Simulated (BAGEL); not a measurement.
# A workflow on singlet C2H5BN+

We compute the energy (singlet C2H5BN+, HF/def2-SV(P)), then a single-point energy (doublet C2H5BN, NEVPT2(3,3)/def2-SV(P)), then a single-point energy (doublet C2H5BN, CASPT2(3,3)/def2-SV(P)) of C2H5BN. 

The results are computed with BAGEL 1.2.2.

4 further runs of the same task are left out: 4 set aside as unsound or not needed.

## (1) The system as given

C2H5BN+ has 9 atoms, charge +1, and is taken as a singlet. As SMILES of the parent species, `B[N]C=C`. The B1–H6 distance was set to 2.283 Å, away from the relaxed value. That shape belongs to the parent species and isn't relaxed for this state. At this shape a bond of the SMILES string is far longer than usual.

Bond lengths: B1–N2 1.342 Å, N2–C3 1.284 Å, C3–C4 1.392 Å, B1–H5 1.202 Å, C3–H7 1.093 Å, C4–H8 1.082 Å, C4–H9 1.083 Å. Angles: B1–N2–C3 179.9°, N2–C3–C4 123.6°, N2–B1–H5 119.4°, N2–C3–H7 118.2°, C4–C3–H7 118.1°, C3–C4–H8 120.6°, C3–C4–H9 120.2°, H8–C4–H9 119.2°.

## (2) A single-point energy at HF/def2-SV(P) (density fitting with svp-jkfit) (run 1)

Contents of calc.json:

```json
{ "bagel": [

{
  "title": "molecule",
  "basis": "def2-sv_p_.json",
  "df_basis": "svp-jkfit",
  "angstrom": true,
  "geometry": [
    { "atom": "B", "xyz": [      -0.959730,       1.096910,       0.798870 ] },
    { "atom": "N", "xyz": [      -0.581530,      -0.190190,       0.803070 ] },
    { "atom": "C", "xyz": [      -0.221330,      -1.422290,       0.807170 ] },
    { "atom": "C", "xyz": [       1.065870,      -1.848490,       1.121570 ] },
    { "atom": "H", "xyz": [      -1.396030,       1.586110,       1.806070 ] },
    { "atom": "H", "xyz": [      -0.758900,       2.316900,      -1.120700 ] },
    { "atom": "H", "xyz": [      -0.966530,      -2.179690,       0.549670 ] },
    { "atom": "H", "xyz": [       1.315470,      -2.901190,       1.109670 ] },
    { "atom": "H", "xyz": [       1.830270,      -1.127390,       1.381570 ] }
  ]
},

{ "title": "hf", "charge": 1 },

{ "title": "print", "file": "orbitals.molden", "orbitals": true }

]}
```

The basis set def2-SV(P) is read from a file made from the Basis Set Exchange's data (not shown).

Run with:

```sh
$ BAGEL_NUM_THREADS=1 BAGEL calc.json > calc.out
```

The program printed:

```text
* using 1 threads per process

  ===============================================================
  ===============================================================

  *** Geometry ***

  { "atom" : "B", "xyz" : [     -1.813627,      2.072859,      1.509646 ] },
  { "atom" : "N", "xyz" : [     -1.098932,     -0.359407,      1.517582 ] },
  { "atom" : "C", "xyz" : [     -0.418253,     -2.687739,      1.525330 ] },
  { "atom" : "C", "xyz" : [      2.014202,     -3.493140,      2.119460 ] },
  { "atom" : "H", "xyz" : [     -2.638114,      2.997314,      3.412978 ] },
  { "atom" : "H", "xyz" : [     -1.434113,      4.378306,     -2.117816 ] },
  { "atom" : "H", "xyz" : [     -1.826477,     -4.119017,      1.038726 ] },
  { "atom" : "H", "xyz" : [      2.485878,     -5.482455,      2.096972 ] },
  { "atom" : "H", "xyz" : [      3.458709,     -2.130458,      2.610789 ] },

  Number of auxiliary basis functions:      392

  Since a DF basis is specified, we compute 2- and 3-index integrals:
    o Being stored without compression. Storage requirement is 0.014 GB

  Number of basis functions:       66
  Number of electrons      :       29

    * METHOD: MOLECULE                             0.14

  *** RHF ***

  === Nuclear Repulsion ===
    95.1176658290

      * DIIS with orbital gradients will be used.

  === RHF iteration (def2-sv_p_.json) ===
      0       -156.86254814          0.02371992           0.03
      1       -156.85829472          0.02874880           0.02
      2       -157.14039181          0.00418350           0.02
      3       -157.15333541          0.00217508           0.02
      4       -157.15659180          0.00105949           0.02
      5       -157.15813334          0.00047381           0.02
      6       -157.15835108          0.00018970           0.02
      7       -157.15837115          0.00003554           0.02
      8       -157.15837192          0.00001893           0.02
      9       -157.15837211          0.00000943           0.02
     10       -157.15837218          0.00000336           0.02
     11       -157.15837218          0.00000137           0.02
     12       -157.15837218          0.00000064           0.03
     13       -157.15837219          0.00000024           0.03
     14       -157.15837219          0.00000009           0.03
     15       -157.15837219          0.00000005           0.03
     16       -157.15837219          0.00000002           0.03
     17       -157.15837219          0.00000001           0.03
     18       -157.15837219          0.00000001           0.04
    * SCF iteration converged.

    * Permanent dipole moment:
           (   -0.757346,     0.392349,     0.038177) a.u.

    * METHOD: HF                                   0.61

    * METHOD: PRINT                                0.02

  ===============================================================
```

It took 1.1 s on 1 thread of AMD EPYC 7R43 (Zen 3), shared host; peak memory 0.14 GiB.

## (3) Doublet neutral C2H5BN: the energy at NEVPT2(3,3)/def2-SV(P) (density fitting with svp-jkfit) (run 2)

Contents of input.json:

```json
{ "bagel" : [

{
  "title" : "molecule",
  "basis" : "def2-sv_p_.json",
  "df_basis" : "svp-jkfit",
  "angstrom" : "true",
  "geometry" : [
    { "atom" : "B", "xyz" : [      -0.959730,       1.096910,       0.798870 ] },
    { "atom" : "N", "xyz" : [      -0.581530,      -0.190190,       0.803070 ] },
    { "atom" : "C", "xyz" : [      -0.221330,      -1.422290,       0.807170 ] },
    { "atom" : "C", "xyz" : [       1.065870,      -1.848490,       1.121570 ] },
    { "atom" : "H", "xyz" : [      -1.396030,       1.586110,       1.806070 ] },
    { "atom" : "H", "xyz" : [      -0.758900,       2.316900,      -1.120700 ] },
    { "atom" : "H", "xyz" : [      -0.966530,      -2.179690,       0.549670 ] },
    { "atom" : "H", "xyz" : [       1.315470,      -2.901190,       1.109670 ] },
    { "atom" : "H", "xyz" : [       1.830270,      -1.127390,       1.381570 ] }
  ]
},

{
  "title" : "hf",
  "charge" : 1
},

{
  "title" : "casscf",
  "nstate" : 1,
  "nact" : 3,
  "nclosed" : 13,
  "nspin" : 1,
  "active" : [14, 15, 16],
  "maxiter" : 200,
  "natocc" : "true"
},

{
  "title" : "nevpt2",
  "nstate" : 1,
  "nact" : 3,
  "nclosed" : 13,
  "nspin" : 1,
  "active" : [14, 15, 16],
  "maxiter" : 200,
  "natocc" : "true",
  "ncore" : 4
},

{
  "title" : "print",
  "file" : "orbitals.molden",
  "orbitals" : "true"
}

]}
```

The basis set def2-SV(P) is read from a file made from the Basis Set Exchange's data (not shown).

Run with:

```sh
$ BAGEL_NUM_THREADS=1 BAGEL input.json > input.out
```

The program printed:

```text
* using 1 threads per process

  ===============================================================
  ===============================================================

  *** Geometry ***

  { "atom" : "B", "xyz" : [     -1.813627,      2.072859,      1.509646 ] },
  { "atom" : "N", "xyz" : [     -1.098932,     -0.359407,      1.517582 ] },
  { "atom" : "C", "xyz" : [     -0.418253,     -2.687739,      1.525330 ] },
[... 5 lines of this table left out ...]
  { "atom" : "H", "xyz" : [      3.458709,     -2.130458,      2.610789 ] },

  Number of auxiliary basis functions:      392

  Since a DF basis is specified, we compute 2- and 3-index integrals:
    o Being stored without compression. Storage requirement is 0.014 GB

  Number of basis functions:       66
  Number of electrons      :       29

    * METHOD: MOLECULE                             0.14

  *** RHF ***

  === Nuclear Repulsion ===
    95.1176658290

      * DIIS with orbital gradients will be used.

  === RHF iteration (def2-sv_p_.json) ===
      0       -156.86254814          0.02371992           0.03
      1       -156.85829472          0.02874880           0.02
      2       -157.14039181          0.00418350           0.03
[... 15 lines of this table left out ...]
     18       -157.15837219          0.00000001           0.03
    * SCF iteration converged.

    * Permanent dipole moment:
           (   -0.757346,     0.392349,     0.038177) a.u.

    * METHOD: HF                                   0.56

  ---------------------------
      CASSCF calculation
  ---------------------------

    ==== Active orbitals : =====
         Orbital 14
         Orbital 15
         Orbital 16
    ============================

    * nstate   :      1
    * nclosed  :     13
    * nact     :      3
    * nvirt    :     50
  === CASSCF iteration (def2-sv_p_.json) ===

    * Using the second-order algorithm

      0  0      -157.47317032     1.71e-02      0.01

      1  0      -157.51544595     1.63e-03      0.14
[... 39 lines of this table left out ...]
     21  0      -157.51627875     9.00e-09      0.10

    * Second-order optimization converged. *

     guess   0:   closed 1..                  open .1.

  === FCI iteration ===

      0  0      -157.45377636     5.17e-02      0.00
      1  0      -157.50948179     2.00e-02      0.00
      2  0      -157.51623288     1.31e-03      0.00
[... 4 lines of this table left out ...]
      7  0 *    -157.51627875     4.99e-16      0.00

     * ci vector, state   0, <S^2> = 0.7500
       2a.    -0.9246460203
       .a2    -0.2493075317
       aba     0.2194105576
       baa     0.1100661480
       aab     0.1093444096
       .2a     0.0722218932
       a.2    -0.0599022013

    * METHOD: CASSCF                               2.80

    * freezing 4 orbitals

  === DF-NEVPT2 calculation ===

    * 3-index integral transformation done
    * assembly done

      NEVPT2 correlation energy:   -0.4649899534      0.09

          (+0)     -0.3419916338
          (+0)'    -0.0265358438
          (+1)     -0.0285462404
          (+1)'    -0.0010112773
          (+2)     -0.0004377439
          (-1)     -0.0626003247
          (-1)'    -0.0016550903
          (-2)     -0.0022117991

      NEVPT2 total energy:       -157.9812687065

    * METHOD: NEVPT2                               0.15

    * METHOD: PRINT                                0.02

  ===============================================================
```

Run time: 4.2 s. Hardware: 1 thread of AMD EPYC 7R43 (Zen 3), shared host; peak memory 0.14 GiB.

## (4) Doublet neutral C2H5BN: a single-point energy at CASPT2(3,3)/def2-SV(P) (density fitting with svp-jkfit) (run 3)

Contents of job.json:

```json
{ "bagel" : [

{
  "title" : "molecule",
  "basis" : "def2-sv_p_.json",
  "df_basis" : "svp-jkfit",
  "angstrom" : true,
  "geometry" : [
    { "atom" : "B", "xyz" : [      -0.959730,       1.096910,       0.798870 ] },
    { "atom" : "N", "xyz" : [      -0.581530,      -0.190190,       0.803070 ] },
    { "atom" : "C", "xyz" : [      -0.221330,      -1.422290,       0.807170 ] },
    { "atom" : "C", "xyz" : [       1.065870,      -1.848490,       1.121570 ] },
    { "atom" : "H", "xyz" : [      -1.396030,       1.586110,       1.806070 ] },
    { "atom" : "H", "xyz" : [      -0.758900,       2.316900,      -1.120700 ] },
    { "atom" : "H", "xyz" : [      -0.966530,      -2.179690,       0.549670 ] },
    { "atom" : "H", "xyz" : [       1.315470,      -2.901190,       1.109670 ] },
    { "atom" : "H", "xyz" : [       1.830270,      -1.127390,       1.381570 ] }
  ]
},

{ "title" : "hf", "charge" : 1 },

{ "title" : "casscf", "nstate" : 1, "nact" : 3, "nclosed" : 13, "nspin" : 1, "active" : [14, 15, 16], "maxiter" : 200, "natocc" : true },

{ "title" : "print", "file" : "orbitals.molden", "orbitals" : true },

{ "title" : "smith", "method" : "caspt2", "ms" : true, "xms" : true, "sssr" : true, "shift" : 0.2, "shift_imag" : true, "ncore" : 4 }

]}
```

The basis set def2-SV(P) is read from a file made from the Basis Set Exchange's data (not shown).

Run with:

```sh
$ BAGEL_NUM_THREADS=1 BAGEL job.json > job.out
```

The program printed:

```text
* using 1 threads per process

  ===============================================================
  ===============================================================

  *** Geometry ***

  { "atom" : "B", "xyz" : [     -1.813627,      2.072859,      1.509646 ] },
  { "atom" : "N", "xyz" : [     -1.098932,     -0.359407,      1.517582 ] },
  { "atom" : "C", "xyz" : [     -0.418253,     -2.687739,      1.525330 ] },
[... 5 lines of this table left out ...]
  { "atom" : "H", "xyz" : [      3.458709,     -2.130458,      2.610789 ] },

  Number of auxiliary basis functions:      392

  Since a DF basis is specified, we compute 2- and 3-index integrals:
    o Being stored without compression. Storage requirement is 0.014 GB

  Number of basis functions:       66
  Number of electrons      :       29

    * METHOD: MOLECULE                             0.13

  *** RHF ***

  === Nuclear Repulsion ===
    95.1176658290

      * DIIS with orbital gradients will be used.

[... 6 lines left out ...]
    * SCF iteration converged.
[... 1 line left out ...]
    * Permanent dipole moment:
[... 28 lines left out ...]
    * Second-order optimization converged. *
[... 11 lines left out ...]
     * ci vector, state   0, <S^2> = 0.7500
[... 21 lines left out ...]
    * Zeroth order energy : state  0       -0.6996387396

    * CASPT2 iteration is performed using orthogonal basis

      -------------------------------------------  CASPT2 iteration  ---------------------------------------------------
       #      aibj      arbs      arbi      airj      risj      airs      arst      rist         Etot      error   time
      ------------------------------------------------------------------------------------------------------------------

       0  -0.34070  -0.00281  -0.06612  -0.03109  -0.00061  -0.02600  -0.00182  -0.00118   -0.4703330  0.0009028   0.05
       1  -0.34075  -0.00281  -0.06615  -0.03116  -0.00063  -0.02620  -0.00184  -0.00123   -0.4707639  0.0001276   0.04
       2  -0.34075  -0.00281  -0.06615  -0.03116  -0.00062  -0.02621  -0.00184  -0.00123   -0.4707734  0.0000190   0.04
       3  -0.34075  -0.00281  -0.06615  -0.03116  -0.00062  -0.02621  -0.00184  -0.00123   -0.4707735  0.0000030   0.04
       4  -0.34075  -0.00281  -0.06615  -0.03116  -0.00062  -0.02621  -0.00184  -0.00123   -0.4707735  0.0000004   0.04

      ------------------------------------------------------------------------------------------------------------------

    * CASPT2 energy : state  0     -157.9911211738
        w/o shift correction       -157.9870523029
        reference weight              0.8434834190

    * METHOD: SMITH                                0.31

  ===============================================================
```

It took 4.5 s on 1 thread of AMD EPYC 7R43 (Zen 3), shared host; peak memory 0.14 GiB.

## (5) Outcome

```
                                   quantity          value
         run 1, HF/def2-SV(P): total energy  -157.15837 Eh
          run 1, HF/def2-SV(P): HOMO energy      -14.46 eV
          run 1, HF/def2-SV(P): LUMO energy       -7.54 eV
        run 1, HF/def2-SV(P): HOMO–LUMO gap        6.92 eV
doublet neutral C2H5BN, run 2: total energy  -157.98127 Eh
doublet neutral C2H5BN, run 3: total energy  -157.99112 Eh
```
